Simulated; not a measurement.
# Li: one candidate of a structure search, part 3 of 4

Aim: relax a trial structure of Li and see where it ends, then test the end with a random kick.

DFT PBE, scalar-relativistic, plane waves, PAW.

## 8. Random kick, then relaxation

Atoms are moved at random (σ = 0.05 Å a coordinate) and the cell is strained at random (σ = 1.5 % a component).

Contents of input.yaml:

```yaml
crystal:
  lattice:
    - [0.015926304, -2.6618665049, -0.0300551011]
    - [-5.9374273002, 0.034535314, 0.0076643999]
    - [0.0132396839, -0.1125812482, -10.1149419469]
  atoms:
    - { symbol: Li, position: [0.9741582626, 0.5005284416, 1.0002997078] }
    - { symbol: Li, position: [-0.0097988654, 0.499951672, 0.4940441735] }
    - { symbol: Li, position: [1.0156115935, 0.9985919306, 0.5018060922] }
    - { symbol: Li, position: [1.0259434329, 0.9962467754, -0.0030766916] }
    - { symbol: Li, position: [1.0019147219, 0.2429046299, 0.750225728] }
    - { symbol: Li, position: [0.9987344669, 0.2548092654, 0.2454924631] }
    - { symbol: Li, position: [1.0061989639, 0.7604486637, 0.7520467581] }
    - { symbol: Li, position: [-0.0127625763, 0.7465186213, 0.259161769] }
basis:
  ecutwfc: 420
kpoints:
  mp_grid: { grid: [8, 4, 2] }
hamiltonian:
  xc: pbe
scf:
  occupations: { method: gaussian, width: 0.2 }
  lower_state_search: "off"
output:
  forces: true
  stress: true
  eigenvalues: true
relax:
  adjacent_minimum: "off"
  f_tol: 0.025
  max_steps: 60
  cell: { stress_tol: 0.25 }
```

Command:

```console
> dft run input.yaml --threads 1 --pin off --max-ram 2560MiB --backend cpu --events-out ev --progress --plain --runs-dir out
```

The log of the run:

```text
Warning: RAYON_NUM_THREADS=1 ignored (pool sized by the plan → 1); use --threads N
[... 8 set-up lines as earlier in the session ...]
Crystal: 8 atoms, lattice volume = 159.837 Å³
Basis set: ecut = 420 eV, 3149 PW (Γ), exchange–correlation on 36×80×144 points (8 copies of the dense FFT grid, shifted against one another)
Bands: 20, of which v1, the nominal top of the filled ones, is band 12 counted from 1 (11 counted from 0)
Symmetry: 1 space group operations
Space group: P1 (ITA 1), of the structure as read, at distance tolerance 5.4e-5 Å
k-points: 36 of 64 (time reversal used)
[... 6 set-up lines as earlier in the session ...]
SCF iter   1: F=—  HF=-1636.970153 eV  |F-HF|=—  |Δ(HF+E_count)|=         —  Δρ=6.51e-4  dr2=9.76e-4  ethr=1.77e-3  ⟨swp⟩=5.0  Hψ=3067  notcnv=0
preconditioner: auto → Kerker (q_TF=auto, 1.989 Å⁻¹)  [metal: Δε(μ)=0.009 eV  Ē_g=4.052 eV  σ=0.200 eV  W_gap=0.03  n_scr=16 (ndim 8)  ℏωp=8.3 eV  f_vac=0.000  D(μ)=4.36/eV (n_scr^D=26)]
SCF iter   2: F=—  HF=-1636.969517 eV  |F-HF|=—  |Δ(HF+E_count)|=   6.36e-4  Δρ=4.39e-4  dr2=4.71e-4  ethr=4.07e-6  ⟨swp⟩=1.1  Hψ=1014  notcnv=0
SCF iter   3: F=—  HF=-1636.969593 eV  |F-HF|=—  |Δ(HF+E_count)|=   7.60e-5  Δρ=6.31e-5  dr2=8.52e-6  ethr=1.96e-6  ⟨swp⟩=1.0  Hψ=645  notcnv=0
SCF iter   4: F=—  HF=-1636.969559 eV  |F-HF|=—  |Δ(HF+E_count)|=   3.46e-5  Δρ=6.97e-6  dr2=1.35e-7  ethr=3.55e-8  ⟨swp⟩=2.0  Hψ=814  notcnv=0
iter 5 did not close the SCF: its close was put off for the readings that it lacked (scf_convergence_deferred on its scf_iter line)
SCF iter   5: F=-1636.969559 eV  HF=-1636.969559 eV  |F-HF|=7.13e-10  |Δ(HF+E_count)|=   9.40e-9  Δρ=2.84e-6  dr2=2.30e-8  ethr=5.62e-10  ⟨swp⟩=2.4  Hψ=970  notcnv=0
SCF iter   6: F=-1636.969559 eV  HF=-1636.969559 eV  |F-HF|=4.80e-10  |Δ(HF+E_count)|=   7.00e-9  Δρ=7.98e-7  dr2=2.11e-9  ethr=9.58e-11  ⟨swp⟩=4.4  Hψ=2410  notcnv=0
SCF 1 converged in 6 iterations: F = -1636.969559 eV  dr2 = 2.11e-9
relax step   1: F+E_penalty+E_count = -1636.96955852 eV  Δ(F+E_penalty+E_count) = +0.000e0 eV  max|allowed force component| = 1.558e-1 eV/Å  Δτ_max = 0.0000 Å  P = +0.263 GPa  Ω = 159.837 Å³  (6 SCF iters, dr2 threshold 1.00e-7 eV, accepted)
Crystal: 8 atoms, lattice volume = 160.434 Å³
Basis set: ecut = 420 eV, 3145 PW (Γ), exchange–correlation on 36×80×144 points (8 copies of the dense FFT grid, shifted against one another)
[... 2 set-up lines as earlier in the session ...]
iter 1 solved again at ethr=5.52e-4 eV; its pass at ethr=3.10e-3 eV (dr2=1.33e-1 eV) is discarded
SCF iter   1: F=—  HF=-1637.050662 eV  |F-HF|=—  |Δ(HF+E_count)|=         —  Δρ=3.86e-3  dr2=1.34e-1  ethr=5.52e-4  ⟨swp⟩=1.0  Hψ=4438  notcnv=0
preconditioner: auto → Kerker (q_TF=auto, 1.988 Å⁻¹)  [metal: Δε(μ)=0.009 eV  Ē_g=4.038 eV  σ=0.200 eV  W_gap=0.03  n_scr=16 (ndim 8)  ℏωp=8.3 eV  f_vac=0.000  D(μ)=4.05/eV (n_scr^D=18)]
SCF iter   2: F=—  HF=-1637.029040 eV  |F-HF|=—  |Δ(HF+E_count)|=   2.16e-2  Δρ=2.54e-3  dr2=5.79e-2  ethr=5.52e-4  ⟨swp⟩=1.0  Hψ=720  notcnv=0
SCF iter   3: F=—  HF=-1637.013013 eV  |F-HF|=—  |Δ(HF+E_count)|=   1.60e-2  Δρ=1.29e-4  dr2=1.01e-4  ethr=2.41e-4  ⟨swp⟩=1.7  Hψ=782  notcnv=0
SCF iter   4: F=—  HF=-1637.012855 eV  |F-HF|=—  |Δ(HF+E_count)|=   1.58e-4  Δρ=4.46e-5  dr2=6.86e-6  ethr=4.21e-7  ⟨swp⟩=2.6  Hψ=1117  notcnv=0
SCF iter   5: F=-1637.012853 eV  HF=-1637.012853 eV  |F-HF|=3.69e-7  |Δ(HF+E_count)|=   1.38e-6  Δρ=1.02e-5  dr2=6.24e-7  ethr=3.33e-9  ⟨swp⟩=7.0  Hψ=3535  notcnv=0
SCF 2 converged in 5 iterations: F = -1637.012853 eV  dr2 = 6.24e-7
relax step   2: F+E_penalty+E_count = -1637.01285304 eV  Δ(F+E_penalty+E_count) = -4.329e-2 eV  max|allowed force component| = 1.103e-1 eV/Å  Δτ_max = 0.1563 Å  P = +0.203 GPa  Ω = 160.434 Å³  energy of the carried Pulay correction = -4.613e-6 eV  (5 SCF iters, dr2 threshold 8.00e-7 eV, accepted)
Crystal: 8 atoms, lattice volume = 160.583 Å³
Basis set: ecut = 420 eV, 3147 PW (Γ), exchange–correlation on 36×80×144 points (8 copies of the dense FFT grid, shifted against one another)
iter 1 solved again at ethr=1.99e-5 eV; its pass at ethr=3.10e-3 eV (dr2=4.77e-3 eV) is discarded
SCF iter   1: F=—  HF=-1637.086716 eV  |F-HF|=—  |Δ(HF+E_count)|=         —  Δρ=1.01e-3  dr2=4.73e-3  ethr=1.99e-5  ⟨swp⟩=1.1  Hψ=4573  notcnv=0
preconditioner: auto → Kerker (q_TF=auto, 1.988 Å⁻¹)  [metal: Δε(μ)=0.014 eV  Ē_g=4.014 eV  σ=0.200 eV  W_gap=0.04  n_scr=16 (ndim 8)  ℏωp=8.3 eV  f_vac=0.000  D(μ)=3.85/eV (n_scr^D=16)]
SCF iter   2: F=—  HF=-1637.086145 eV  |F-HF|=—  |Δ(HF+E_count)|=   5.72e-4  Δρ=6.30e-4  dr2=2.04e-3  ethr=1.97e-5  ⟨swp⟩=1.0  Hψ=720  notcnv=0
SCF iter   3: F=—  HF=-1637.085726 eV  |F-HF|=—  |Δ(HF+E_count)|=   4.19e-4  Δρ=7.87e-5  dr2=8.64e-6  ethr=8.51e-6  ⟨swp⟩=1.5  Hψ=771  notcnv=0
SCF iter   4: F=—  HF=-1637.085683 eV  |F-HF|=—  |Δ(HF+E_count)|=   4.30e-5  Δρ=9.49e-6  dr2=2.46e-7  ethr=3.33e-9  ⟨swp⟩=6.9  Hψ=3918  notcnv=0
SCF iter   5: F=-1637.085683 eV  HF=-1637.085683 eV  |F-HF|=9.67e-9  |Δ(HF+E_count)|=   3.51e-8  Δρ=2.53e-6  dr2=2.86e-8  ethr=1.03e-9  ⟨swp⟩=2.0  Hψ=2012  notcnv=0
SCF 3 converged in 5 iterations: F = -1637.085683 eV  dr2 = 2.86e-8
relax step   3: F+E_penalty+E_count = -1637.08568278 eV  Δ(F+E_penalty+E_count) = -7.283e-2 eV  max|allowed force component| = 1.280e-1 eV/Å  Δτ_max = 0.1922 Å  P = +0.165 GPa  Ω = 160.583 Å³  energy of the carried Pulay correction = -5.766e-6 eV  (5 SCF iters, dr2 threshold 8.00e-7 eV, accepted)
[... from here on, the SCF cycles and remarks between the steps are left out ...]
relax step   4: F+E_penalty+E_count = -1637.18950253 eV  Δ(F+E_penalty+E_count) = -1.038e-1 eV  max|allowed force component| = 1.334e-1 eV/Å  Δτ_max = 0.2000 Å  P = +0.268 GPa  Ω = 159.361 Å³  energy of the carried Pulay correction = +3.693e-6 eV  (5 SCF iters, dr2 threshold 8.00e-7 eV, accepted)
relax step   5: F+E_penalty+E_count = -1637.30658518 eV  Δ(F+E_penalty+E_count) = -1.171e-1 eV  max|allowed force component| = 9.854e-2 eV/Å  Δτ_max = 0.1955 Å  P = +0.313 GPa  Ω = 158.713 Å³  energy of the carried Pulay correction = +8.738e-6 eV  (5 SCF iters, dr2 threshold 8.00e-7 eV, accepted)
relax step   6: F+E_penalty+E_count = -1637.39268203 eV  Δ(F+E_penalty+E_count) = -8.610e-2 eV  max|allowed force component| = 3.960e-2 eV/Å  Δτ_max = 0.1952 Å  P = +0.196 GPa  Ω = 159.987 Å³  energy of the carried Pulay correction = -1.162e-6 eV  (5 SCF iters, dr2 threshold 8.00e-7 eV, accepted)
relax step   7: F+E_penalty+E_count = -1637.43675432 eV  Δ(F+E_penalty+E_count) = -4.407e-2 eV  max|allowed force component| = 5.045e-2 eV/Å  Δτ_max = 0.2000 Å  P = +0.109 GPa  Ω = 160.983 Å³  energy of the carried Pulay correction = -8.852e-6 eV  (5 SCF iters, dr2 threshold 8.00e-7 eV, accepted)
relax step   8: F+E_penalty+E_count = -1637.45769113 eV  Δ(F+E_penalty+E_count) = -2.094e-2 eV  max|allowed force component| = 8.376e-2 eV/Å  Δτ_max = 0.1963 Å  P = +0.038 GPa  Ω = 161.697 Å³  energy of the carried Pulay correction = -1.433e-5 eV  (5 SCF iters, dr2 threshold 8.00e-7 eV, accepted)
relax step   9: F+E_penalty+E_count = -1637.52197904 eV  Δ(F+E_penalty+E_count) = -6.429e-2 eV  max|allowed force component| = 4.232e-2 eV/Å  Δτ_max = 0.2000 Å  P = +0.070 GPa  Ω = 161.295 Å³  energy of the carried Pulay correction = -1.124e-5 eV  (5 SCF iters, dr2 threshold 4.39e-7 eV, accepted)
relax step  10: F+E_penalty+E_count = -1637.51614581 eV  Δ(F+E_penalty+E_count) = +5.833e-3 eV  max|allowed force component| = 9.397e-2 eV/Å  Δτ_max = 0.1947 Å  P = +0.079 GPa  Ω = 161.196 Å³  energy of the carried Pulay correction = -1.049e-5 eV  (5 SCF iters, dr2 threshold 5.61e-7 eV, rejected (line search))
relax step  11: F+E_penalty+E_count = -1637.54105731 eV  Δ(F+E_penalty+E_count) = -1.908e-2 eV  max|allowed force component| = 1.586e-2 eV/Å  Δτ_max = 0.0813 Å  P = +0.029 GPa  Ω = 161.726 Å³  energy of the carried Pulay correction = -1.455e-5 eV  (7 SCF iters, accepted)
relax step  12: F+E_penalty+E_count = -1637.55250813 eV  Δ(F+E_penalty+E_count) = -1.145e-2 eV  max|allowed force component| = 1.469e-2 eV/Å  Δτ_max = 0.0797 Å  P = +0.006 GPa  Ω = 161.900 Å³  energy of the carried Pulay correction = -1.588e-5 eV  (5 SCF iters, dr2 threshold 2.93e-7 eV, accepted)
relax step  13: F+E_penalty+E_count = -1637.55410876 eV  Δ(F+E_penalty+E_count) = -1.601e-3 eV  max|allowed force component| = 5.893e-2 eV/Å  Δτ_max = 0.1463 Å  P = +0.021 GPa  Ω = 161.633 Å³  energy of the carried Pulay correction = -1.384e-5 eV  (8 SCF iters, accepted)
relax step  14: F+E_penalty+E_count = -1637.53493518 eV  Δ(F+E_penalty+E_count) = +1.917e-2 eV  max|allowed force component| = 1.372e-1 eV/Å  Δτ_max = 0.1985 Å  P = +0.055 GPa  Ω = 161.373 Å³  energy of the carried Pulay correction = -1.185e-5 eV  (6 SCF iters, dr2 threshold 2.17e-7 eV, rejected (line search))
relax step  15: F+E_penalty+E_count = -1637.56142811 eV  Δ(F+E_penalty+E_count) = -7.319e-3 eV  max|allowed force component| = 4.044e-3 eV/Å  Δτ_max = 0.0563 Å  P = -0.018 GPa  Ω = 162.008 Å³  energy of the carried Pulay correction = -1.671e-5 eV  (8 SCF iters, accepted)
relax step  16: F+E_penalty+E_count = -1637.56229149 eV  Δ(F+E_penalty+E_count) = -8.634e-4 eV  max|allowed force component| = 9.016e-3 eV/Å  Δτ_max = 0.0347 Å  P = -0.013 GPa  Ω = 161.914 Å³  energy of the carried Pulay correction = -1.599e-5 eV  (6 SCF iters, accepted)
relax step  17: F+E_penalty+E_count = -1637.56432289 eV  Δ(F+E_penalty+E_count) = -2.031e-3 eV  max|allowed force component| = 2.496e-2 eV/Å  Δτ_max = 0.0776 Å  P = +0.011 GPa  Ω = 161.568 Å³  energy of the carried Pulay correction = -1.334e-5 eV  (6 SCF iters, accepted)
Basis set: ecut = 420 eV, 3151 PW (Γ), exchange–correlation on 48×72×144 points (8 copies of the dense FFT grid, shifted against one another)
[... 1 set-up line as earlier in the session ...]
iter 1 solved again at ethr=5.06e-8 eV; its pass at ethr=3.10e-3 eV (dr2=1.21e-5 eV) is discarded
SCF iter   1: F=—  HF=-1637.562972 eV  |F-HF|=—  |Δ(HF+E_count)|=         —  Δρ=5.26e-4  dr2=1.22e-5  ethr=5.06e-8  ⟨swp⟩=2.3  Hψ=4762  notcnv=0
preconditioner: auto → Kerker (q_TF=auto, 1.985 Å⁻¹)  [metal: Δε(μ)=0.060 eV  Ē_g=4.011 eV  σ=0.200 eV  W_gap=0.16  n_scr=16 (ndim 8)  ℏωp=8.3 eV  f_vac=0.000  D(μ)=3.25/eV (n_scr^D=16)]
SCF iter   2: F=—  HF=-1637.565263 eV  |F-HF|=—  |Δ(HF+E_count)|=   2.29e-3  Δρ=2.65e-4  dr2=3.04e-6  ethr=5.06e-8  ⟨swp⟩=2.0  Hψ=1177  notcnv=0
SCF iter   3: F=—  HF=-1637.565894 eV  |F-HF|=—  |Δ(HF+E_count)|=   6.31e-4  Δρ=1.35e-5  dr2=6.18e-8  ethr=1.27e-8  ⟨swp⟩=2.0  Hψ=1186  notcnv=0
SCF iter   4: F=—  HF=-1637.565895 eV  |F-HF|=—  |Δ(HF+E_count)|=   1.30e-6  Δρ=2.13e-6  dr2=9.22e-9  ethr=2.58e-10  ⟨swp⟩=3.0  Hψ=1245  notcnv=0
SCF iter   5: F=-1637.565895 eV  HF=-1637.565895 eV  |F-HF|=8.94e-11  |Δ(HF+E_count)|=   5.31e-9  Δρ=2.38e-7  dr2=9.17e-11  ethr=8.33e-12  ⟨swp⟩=4.3  Hψ=2110  notcnv=0
SCF 18 converged in 5 iterations: F = -1637.565895 eV  dr2 = 9.17e-11
relax step  18: F+E_penalty+E_count = -1637.56589527 eV  Δ(F+E_penalty+E_count) = -1.572e-3 eV  max|allowed force component| = 2.496e-2 eV/Å  Δτ_max = 0.0000 Å  P = +0.031 GPa  Ω = 161.568 Å³  stress off target by 1.94e-1 GPa  SCF on the basis re-selected at this cell (its energy is not comparable with the rows above)  (5 SCF iters)
basis re-selected at this cell: Δ(F+E_penalty+E_count) = -1.572e-3 eV, ΔP = +0.020 GPa vs the last step (what re-selecting the basis moved, of the pressure what is left beyond the Pulay correction that the steps carried, after the strain that the cell walked since its last selection, with what the two solves' SCF thresholds leave and, on support functions, any second-order correction that the steps lacked; it is no measure of the basis error at this ecutwfc). The dense FFT grid was sized anew with the basis: this SCF ran on 24×36×72 points, the steps before it on 18×40×72, so part of this shift can come from that change (see relax.cell in the input reference). This SCF's stress stands 1.94e-1 GPa from its target on what of the cell is left free (relax.cell.stress_tol is 2.50e-1 GPa) and its largest allowed force component is 2.50e-2 eV/Å (relax.f_tol is 2.50e-2 eV/Å): within both
SCF converged after 5 iterations
Free energy (F): -1637.565895 eV
Harris-Foulkes:  -1637.565895 eV  (|F-HF|=8.94e-11)
Internal energy: -1637.500873 eV  (E = F + TS)
E sigma→0 (E₀):  -1637.533384 eV
Entropy (-TS):   -0.065022 eV (-8.128 meV/atom)
Fermi energy:    1.024440 eV
--- Per-component energies (eV) ---
  E_band       = -730.207578
  E_kinetic    = 169.690944
  E_local      = -1056.652205  (includes V_loc(G=0)·N_el)
  E_nonlocal   = -265.934875
  E_hartree    = 313.748138
  E_xc         = -80.583785
  E_vxc        = -103.734147  (∫ρ·V_xc dr)
  E_paw        = -168.094383  (= ΣΔE_a)
  E_vpaw       = -101.073691  (= ΣTr[D̂ρ^β])
  E_aug_tail   = 0.000077  (compensation charges beyond the density's cutoff)
  E_ewald      = -549.674783
  E_smearing   = -0.065022  (= −TS)
  E_closure    = -0.000000  (closes the sum)
  Σ components = -1637.565895   (vs F -1637.565895, Δ=0.00e0)
--- Forces (eV/Å), atoms counted from 1 ---
  atom   1  Li    -0.02496229    -0.00732718     0.01801850
  atom   2  Li     0.01508161    -0.01418964     0.00706533
  atom   3  Li    -0.01504233     0.01579239     0.00066600
  atom   4  Li     0.02465486     0.00869860    -0.00487187
  atom   5  Li    -0.00566417    -0.00556297     0.00591967
  atom   6  Li     0.01972285    -0.00284563    -0.01998557
  atom   7  Li     0.00675188    -0.00136265    -0.01469601
  atom   8  Li    -0.02054229     0.00679708     0.00788394
  max |Σ_I F_I| component: 1.09e-7 eV/Å
--- Stress (GPa, compression-positive) ---
       -0.021056      -0.040065       0.143147
       -0.040065       0.020559       0.056394
        0.143147       0.056394       0.092788
  P = ⅓ Tr σ = 0.0308 GPa (0.308 kbar)
--- Band table (eV; the first three rows and the last of 36) ---
  k-point 0: bands = ["-45.4782", "-45.4672", "-45.4654", "-45.4613", "-45.4554", "-45.4522", "-45.4503", "-45.4465", "-2.5435", "-1.4160", "-1.4124", "1.0573", "1.0735", "1.8290", "1.9573", "2.9076", "4.0116", "4.2666", "4.8134", "5.9925"]
  k-point 1: bands = ["-45.4775", "-45.4704", "-45.4623", "-45.4608", "-45.4563", "-45.4525", "-45.4500", "-45.4466", "-2.2638", "-2.2571", "-0.0631", "-0.0609", "1.2035", "1.4211", "2.3585", "2.7420", "4.4994", "5.1612", "5.4171", "5.8022"]
  k-point 2: bands = ["-45.4758", "-45.4654", "-45.4636", "-45.4631", "-45.4549", "-45.4538", "-45.4525", "-45.4474", "-2.2795", "-1.2042", "-1.0791", "-0.1895", "0.7569", "1.1405", "1.3976", "3.8000", "4.1306", "4.2883", "5.8393", "6.3966"]
  k-point 35: bands = ["-45.4642", "-45.4612", "-45.4567", "-45.4554", "-45.4544", "-45.4534", "-45.4498", "-45.4476", "1.0279", "1.0324", "1.1275", "1.1752", "1.7311", "1.8065", "1.8795", "2.0423", "4.4499", "4.5262", "4.7932", "4.8727"]
--- Relaxed structure (17 steps of the walk, 15 accepted, 1 SCFs on fresh bases) ---
  F+E_penalty+E_count = -1637.56589527 eV   max|allowed force component| = 2.496e-2 eV/Å   (the final SCF, on the basis selected at the relaxed cell)
  cell:  # Å, volume = 161.5678 Å³
    - [-0.012936000672376363, -3.1538889795318994, 0.014273381285675082]
    - [-5.1534215053662145, -0.017031276683272135, -0.15755684202677187]
    - [-0.26990272566262075, 0.03163225494304142, -9.949141682181585]
  atoms:
    - { symbol: Li, position: [0.7468440925935915, 0.49856066426008117, 1.0005482747602163] }
    - { symbol: Li, position: [-0.2547311967523752, 0.5010009266658321, 0.5003839875565763] }
    - { symbol: Li, position: [1.2560701879907479, 0.9991095951786031, 0.4998305531510835] }
    - { symbol: Li, position: [1.253607593859144, 1.002029642782863, 7.652847576955155e-5] }
    - { symbol: Li, position: [0.7429493990630663, 0.14088089238564655, 0.7500380917278702] }
    - { symbol: Li, position: [1.2544304516015032, 0.35986810500116556, 0.24928775127089445] }
    - { symbol: Li, position: [1.2394104267949984, 0.6418262548097278, 0.7494350978595052] }
    - { symbol: Li, position: [-0.23858095515067532, 0.8567239188160798, 0.2503997152980845] }
```

Run time: 2.9 min. Hardware: 1 thread of Arm Neoverse V2, shared host; peak memory 0.37 GiB.

Step by step:

```
step  E - E(step 1) (eV/cell)  largest force component (eV/Å)  pressure (GPa)  volume (Å³)
   1                   0.0000                          0.1558            0.26       159.84
   2                  -0.0433                          0.1103            0.20       160.43
   3                  -0.1161                          0.1280            0.16       160.58
   4                  -0.2199                          0.1334            0.27       159.36
   5                  -0.3370                          0.0985            0.31       158.71
   6                  -0.4231                          0.0396            0.20       159.99
   7                  -0.4672                          0.0504            0.11       160.98
   8                  -0.4881                          0.0838            0.04       161.70
   9                  -0.5524                          0.0423            0.07       161.29
  10                  -0.5466                          0.0940            0.08       161.20
  11                  -0.5715                          0.0159            0.03       161.73
  12                  -0.5829                          0.0147            0.01       161.90
  13                  -0.5846                          0.0589            0.02       161.63
  14                  -0.5654                          0.1372            0.05       161.37
  15                  -0.5919                          0.0040           -0.02       162.01
  16                  -0.5927                          0.0090           -0.01       161.91
  17                  -0.5948                          0.0250            0.01       161.57
  18                  -0.5963                          0.0250            0.03       161.57
```

Step 1 is the start. Step 18 repeats the geometry before it on a plane-wave basis chosen anew for that cell, so its energy need not be comparable with the rows above. Steps 10, 14 were tried and not accepted.

|  | before | after | change |
| --- | --- | --- | --- |
| a (Å) | 2.662 | 3.154 | +18.5 % |
| b (Å) | 5.938 | 5.156 | -13.2 % |
| c (Å) | 10.116 | 9.953 | -1.6 % |
| α (°) | 90.15 | 86.70 | -3.8 % |
| β (°) | 88.71 | 90.43 | +1.9 % |
| γ (°) | 90.68 | 89.58 | -1.2 % |
| volume (Å³/atom) | 19.98 | 20.20 | +1.1 % |
| shortest distance (Å) | 2.662 | 2.986 | +12.2 % |
| space group (0.01 Å) | P1 | P1 | same |

Against the unmoved cell on the same mesh the energy changed by -72.2 meV/atom and the volume by -0.3 %. At a tolerance of 0.1 Å, which suits this loose relaxation, its space group is C2/m. The end is relaxed again on a finer mesh, to see whether the gain is real. In a metal a coarse mesh leaves noise of tens of meV/atom between unlike cells.

## 9. The kicked end on a coarse mesh

The end of the kicked run is made exact in the group found at a tolerance of 0.05 Å and reduced to its primitive cell.

Contents of input.yaml:

```yaml
crystal:
  lattice:
    - [3.1539478063, 0.0, 0.0]
    - [-0.0374548212, 5.1557215374, 0.0]
    - [-0.0755500933, -0.5742685696, 9.9359839013]
  atoms:
    - { symbol: Li, position: [0.7533817506, 0.2482655107, 0.4997641269] }
    - { symbol: Li, position: [0.75495704, 0.2507057731, 0.9999284141] }
    - { symbol: Li, position: [0.24504296, 0.7492942269, 7.15859e-05] }
    - { symbol: Li, position: [0.2466182494, 0.7517344893, 0.5002358731] }
    - { symbol: Li, position: [0.7572764442, 0.8905857389, 0.7502743099] }
    - { symbol: Li, position: [0.2427235558, 0.1094142611, 0.2497256901] }
    - { symbol: Li, position: [0.2608154164, 0.3915311013, 0.7508773038] }
    - { symbol: Li, position: [0.7391845836, 0.6084688987, 0.2491226962] }
basis:
  ecutwfc: 420
kpoints:
  mp_grid: { grid: [6, 4, 2] }
hamiltonian:
  xc: pbe
scf:
  occupations: { method: gaussian, width: 0.1 }
  lower_state_search: "off"
output:
  forces: true
  stress: true
  eigenvalues: true
```

Command:

```console
> dft run input.yaml --threads 1 --pin off --max-ram 2560MiB --backend cpu --events-out ev --progress --plain --runs-dir out
```

The log of the run, shortened:

```text
[...]
SCF converged after 6 iterations
Free energy (F): -1637.509356 eV
[...]
E sigma→0 (E₀):  -1637.499335 eV
Entropy (-TS):   -0.020042 eV (-2.505 meV/atom)
Fermi energy:    1.073263 eV
[...]
--- Forces (eV/Å), atoms counted from 1 ---
  atom   1  Li    -0.01063154     0.02436142     0.00879802
  atom   2  Li    -0.01621609    -0.01230418     0.00115254
  atom   3  Li     0.01621609     0.01230418    -0.00115254
[...]
--- Stress (GPa, compression-positive) ---
        0.337606      -0.008785       0.083403
       -0.008785      -0.118796       0.020837
        0.083403       0.020837      -0.228470
  P = ⅓ Tr σ = -0.0032 GPa (-0.032 kbar)
--- Band table (eV; the first three rows and the last of 28) ---
  k-point 0: bands = ["-45.4908", "-45.4757", "-45.4688", "-45.4687", "-45.4549", "-45.4543", "-45.4457", "-45.4339", "-2.5434", "-1.4147", "-1.4132", "1.0582", "1.0716", "1.8300", "1.9628", "2.9097", "4.0109", "4.2578", "4.8160", "5.9836"]
[...]
```

Wall time 4.2 s (1 thread of Arm Neoverse V2, shared host); peak memory 0.35 GiB.

The probe gives pressure 0.0 GPa, largest force 0.03 eV/Å, gap on this mesh none (metal). The relaxation goes to the converged mesh at once.

(Continued in part 4 of 4.)
